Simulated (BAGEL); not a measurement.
# C2F3Si (SMILES [C]#C[Si](F)(F)F): UHF/6-31G(d) (density fitting with qzvpp-jkfit, spherical functions)

What is the vertical ionisation energy of C2F3Si at UHF/6-31G* (density fitting with qzvpp-jkfit, spherical functions)? 

The results are computed with BAGEL 1.2.2.

7 further runs of the same task are left out: 6 that didn't finish, 1 set aside as unsound or not needed.

### 1 The structure to begin with

C2F3Si has 6 atoms, charge 0, and is taken as a doublet. SMILES: `[C]#C[Si](F)(F)F`. The coordinates come from a PBE0-D4/def2-TZVP relaxation.

Bond lengths: C1–C2 1.209 Å, C2–Si3 1.796 Å, Si3–F4 1.568 Å, Si3–F5 1.568 Å, Si3–F6 1.568 Å. Angles: C1–C2–Si3 180.0°, C2–Si3–F4 110.5°, C2–Si3–F5 110.4°, C2–Si3–F6 110.5°, F4–Si3–F5 108.5°, F4–Si3–F6 108.5°, F5–Si3–F6 108.5°.

### 2 A single-point energy at UHF/6-31G(d) (density fitting with qzvpp-jkfit, spherical functions)

job.json reads:

```json
{ "bagel": [

{
  "title": "molecule",
  "basis": "6-31gs.json",
  "df_basis": "qzvpp-jkfit",
  "angstrom": true,
  "geometry": [
    { "atom": "C", "xyz": [      -0.330200,      -2.361200,       0.703200 ] },
    { "atom": "C", "xyz": [      -0.165800,      -1.214800,       0.356500 ] },
    { "atom": "Si", "xyz": [       0.078600,       0.488400,      -0.158600 ] },
    { "atom": "F", "xyz": [      -1.011900,       0.906200,      -1.204900 ] },
    { "atom": "F", "xyz": [       1.491100,       0.664500,      -0.816000 ] },
    { "atom": "F", "xyz": [      -0.019800,       1.452900,       1.073600 ] }
  ]
},

{
  "title": "uhf",
  "nopen": 1
},

{
  "title": "print",
  "file": "orbitals.molden",
  "orbitals": true
}

]}
```

The basis set 6-31G* is read from a file made from the Basis Set Exchange's data (not shown).

Launch:

```
$ BAGEL_NUM_THREADS=1 BAGEL job.json > job.out
```

The program printed:

```text
* using 1 threads per process

  ===============================================================
  ===============================================================

  *** Geometry ***

  { "atom" : "C", "xyz" : [     -0.623988,     -4.462021,      1.328855 ] },
  { "atom" : "C", "xyz" : [     -0.313317,     -2.295639,      0.673687 ] },
  { "atom" : "Si", "xyz" : [      0.148532,      0.922942,     -0.299711 ] },
  { "atom" : "F", "xyz" : [     -1.912214,      1.712470,     -2.276931 ] },
  { "atom" : "F", "xyz" : [      2.817771,      1.255723,     -1.542017 ] },
  { "atom" : "F", "xyz" : [     -0.037417,      2.745583,      2.028810 ] },

  Number of auxiliary basis functions:      509

  Since a DF basis is specified, we compute 2- and 3-index integrals:
    o Being stored without compression. Storage requirement is 0.032 GB

  Number of basis functions:       88
  Number of electrons      :       53

    * METHOD: MOLECULE                             0.29

  *** Open-shell HF ***

  === Nuclear Repulsion ===
   286.6990504610

      * DIIS with orbital gradients will be used.

  === UHF iteration (6-31gs.json) ===
      0       -662.71249949          0.04432106           0.20
      1       -662.92168344          0.02662968           0.19
      2       -662.98851269          0.01583656           0.20
      3       -663.02347341          0.00196149           0.19
      4       -663.02672625          0.00139893           0.20
      5       -663.02893718          0.00055742           0.20
      6       -663.03106771          0.00035210           0.19
      7       -663.03367730          0.00023673           0.20
      8       -663.03610059          0.00016413           0.19
      9       -663.03811157          0.00010646           0.19
     10       -663.03832762          0.00005413           0.20
     11       -663.03832972          0.00003503           0.20
     12       -663.03833472          0.00000681           0.19
     13       -663.03833441          0.00000388           0.19
     14       -663.03833499          0.00000051           0.19
     15       -663.03833500          0.00000031           0.19
     16       -663.03833500          0.00000018           0.19
     17       -663.03833500          0.00000006           0.19
     18       -663.03833500          0.00000002           0.19
     19       -663.03833500          0.00000001           0.20
    * SCF iteration converged.

    * S^2 (UHF) is 1.1987

    * Permanent dipole moment:
           (    0.095200,     0.664030,    -0.201041) a.u.

    * METHOD: UHF                                  4.08

    * METHOD: PRINT                                0.02

  ===============================================================
```

Run time: 4.5 s. Hardware: 1 thread of Arm Neoverse V1, shared host; peak memory 0.13 GiB.

### 3 The singlet cation at the same level

calc.json reads:

```json
{ "bagel": [

{
  "title": "molecule",
  "basis": "6-31gs.json",
  "df_basis": "qzvpp-jkfit",
  "angstrom": true,
  "geometry": [
    { "atom": "C", "xyz": [   -0.330200,   -2.361200,    0.703200 ] },
    { "atom": "C", "xyz": [   -0.165800,   -1.214800,    0.356500 ] },
    { "atom": "Si", "xyz": [    0.078600,    0.488400,   -0.158600 ] },
    { "atom": "F", "xyz": [   -1.011900,    0.906200,   -1.204900 ] },
    { "atom": "F", "xyz": [    1.491100,    0.664500,   -0.816000 ] },
    { "atom": "F", "xyz": [   -0.019800,    1.452900,    1.073600 ] }
  ]
},
{
  "title": "hf",
  "charge": 1
},
{
  "title": "print",
  "file": "orbitals.molden",
  "orbitals": true
}

]}
```

The basis set 6-31G* is read from a file made from the Basis Set Exchange's data (not shown).

Launch:

```
$ BAGEL_NUM_THREADS=1 BAGEL calc.json > calc.out
```

The program printed:

```text
* using 1 threads per process

  ===============================================================
  ===============================================================

  *** Geometry ***

  { "atom" : "C", "xyz" : [     -0.623988,     -4.462021,      1.328855 ] },
  { "atom" : "C", "xyz" : [     -0.313317,     -2.295639,      0.673687 ] },
  { "atom" : "Si", "xyz" : [      0.148532,      0.922942,     -0.299711 ] },
  { "atom" : "F", "xyz" : [     -1.912214,      1.712470,     -2.276931 ] },
  { "atom" : "F", "xyz" : [      2.817771,      1.255723,     -1.542017 ] },
  { "atom" : "F", "xyz" : [     -0.037417,      2.745583,      2.028810 ] },

  Number of auxiliary basis functions:      509

  Since a DF basis is specified, we compute 2- and 3-index integrals:
    o Being stored without compression. Storage requirement is 0.032 GB

  Number of basis functions:       88
  Number of electrons      :       53

    * METHOD: MOLECULE                             0.28

  *** RHF ***

  === Nuclear Repulsion ===
   286.6990504610

      * DIIS with orbital gradients will be used.

  === RHF iteration (6-31gs.json) ===
      0       -662.13535731          0.02377017           0.10
      1       -662.33226832          0.01574652           0.09
      2       -662.47044425          0.00302257           0.09
      3       -662.47737627          0.00190008           0.09
      4       -662.48121894          0.00078285           0.10
      5       -662.48268842          0.00031672           0.09
      6       -662.48279033          0.00006773           0.09
      7       -662.48279550          0.00001583           0.09
      8       -662.48279567          0.00000418           0.09
      9       -662.48279569          0.00000159           0.09
     10       -662.48279569          0.00000075           0.09
     11       -662.48279569          0.00000067           0.09
     12       -662.48279569          0.00000070           0.09
     13       -662.48279569          0.00000060           0.09
     14       -662.48279568          0.00000035           0.09
     15       -662.48279568          0.00000011           0.09
     16       -662.48279568          0.00000004           0.09
     17       -662.48279568          0.00000001           0.09
     18       -662.48279568          0.00000000           0.09
    * SCF iteration converged.

    * Permanent dipole moment:
           (    0.614652,     4.285086,    -1.296210) a.u.

    * METHOD: HF                                   1.97

    * METHOD: PRINT                                0.02

  ===============================================================
```

Wall time 2.4 s (1 thread of Arm Neoverse V1, shared host); peak memory 0.13 GiB.

### 4 Summary of results

At UHF/6-31G* (density fitting with qzvpp-jkfit, spherical functions):

| quantity | value |
| --- | --- |
| doublet C2F3Si: total energy | -663.03833 Eh |
| doublet C2F3Si: dipole moment | 1.78 D |
| doublet C2F3Si: ⟨S²⟩ | 1.199 |
| singlet cation: total energy | -662.48280 Eh |
| singlet cation: HOMO energy | -21.58 eV |
| singlet cation: LUMO energy | -12.38 eV |
| singlet cation: HOMO–LUMO gap | 9.20 eV |
| vertical ionisation energy (to the singlet cation) | 15.117 eV |

The vertical ionisation energy comes to 15.12 eV (349 kcal/mol). Only the singlet of the ionised species was computed; a triplet could lie lower. ⟨S²⟩ (doublet C2F3Si) is 1.20 where a pure doublet has 0.75: the reference is spin-contaminated.
